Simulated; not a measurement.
# Pd3Pt: the cost of one run

Method: DFT PBE, scalar-relativistic, plane waves, PAW.

## (1) The structure to begin with

It takes space group P4/mmm (No. 123, tetragonal). Conventional cell: a = 4.541 Å, b = 4.541 Å, c = 3.921 Å, α = 90.00°, β = 90.00°, γ = 90.00°. Pd (site symmetry mmm) has 8 Pd at 3.00 to 3.21 Å and 4 Pt at 3.00 Å as nearest neighbours. Around Pd (site symmetry 4/mmm) lie 8 Pd at 3.00 Å and 4 Pt at 3.21 Å. Pt (site symmetry 4/mmm) has 12 Pd at 3.00 to 3.21 Å as nearest neighbours.

Structure file:

```cif
data_structure
_symmetry_space_group_name_H-M 'P4/mmm'
_symmetry_Int_Tables_number 123
_cell_length_a 4.5408
_cell_length_b 4.5408
_cell_length_c 3.9212
_cell_angle_alpha 90.000
_cell_angle_beta 90.000
_cell_angle_gamma 90.000
_cell_volume 80.85
loop_
_atom_site_label
_atom_site_type_symbol
_atom_site_symmetry_multiplicity
_atom_site_Wyckoff_symbol
_atom_site_fract_x
_atom_site_fract_y
_atom_site_fract_z
_atom_site_occupancy
Pd1 Pd 2 f 0.00000 0.50000 0.00000 1
Pd2 Pd 1 d 0.50000 0.50000 0.50000 1
Pt1 Pt 1 b 0.00000 0.00000 0.50000 1
```

A structure generator made this guess: species swapped into a database cell of YMg3 (P4/mmm, No. 123), with Pt on the Y sites and Pd on the Mg sites. Lengths come from tabulated atomic sizes and are only a guess.

## (2) The guess as it stands, on a coarse mesh

File input.yaml:

```yaml
crystal:
  lattice:
    - [4.54081481, 0.0, 0.0]
    - [0.0, 4.54081481, 0.0]
    - [0.0, 0.0, 3.92120645]
  atoms:
    - { symbol: Pd, position: [0.0, 0.5, 0.0] }
    - { symbol: Pd, position: [0.5, 0.0, 0.0] }
    - { symbol: Pd, position: [0.5, 0.5, 0.5] }
    - { symbol: Pt, position: [0.0, 0.0, 0.5] }
basis:
  ecutwfc: 420
kpoints:
  mp_grid: { grid: [4, 4, 4] }
hamiltonian:
  xc: pbe
scf:
  occupations: { method: gaussian, width: 0.1 }
  lower_state_search: "off"
output:
  forces: true
  stress: true
  eigenvalues: true
```

On the command line:

```
$ dft run input.yaml --threads 1 --pin off --max-ram 2560MiB --backend cpu --events-out ev --progress --plain --runs-dir out
```

**Question.** How long does this run take on 1 thread of Intel Xeon at 2.70GHz, shared host, and how much memory does it need?

About 3 s, with a peak of 0.38 GiB.
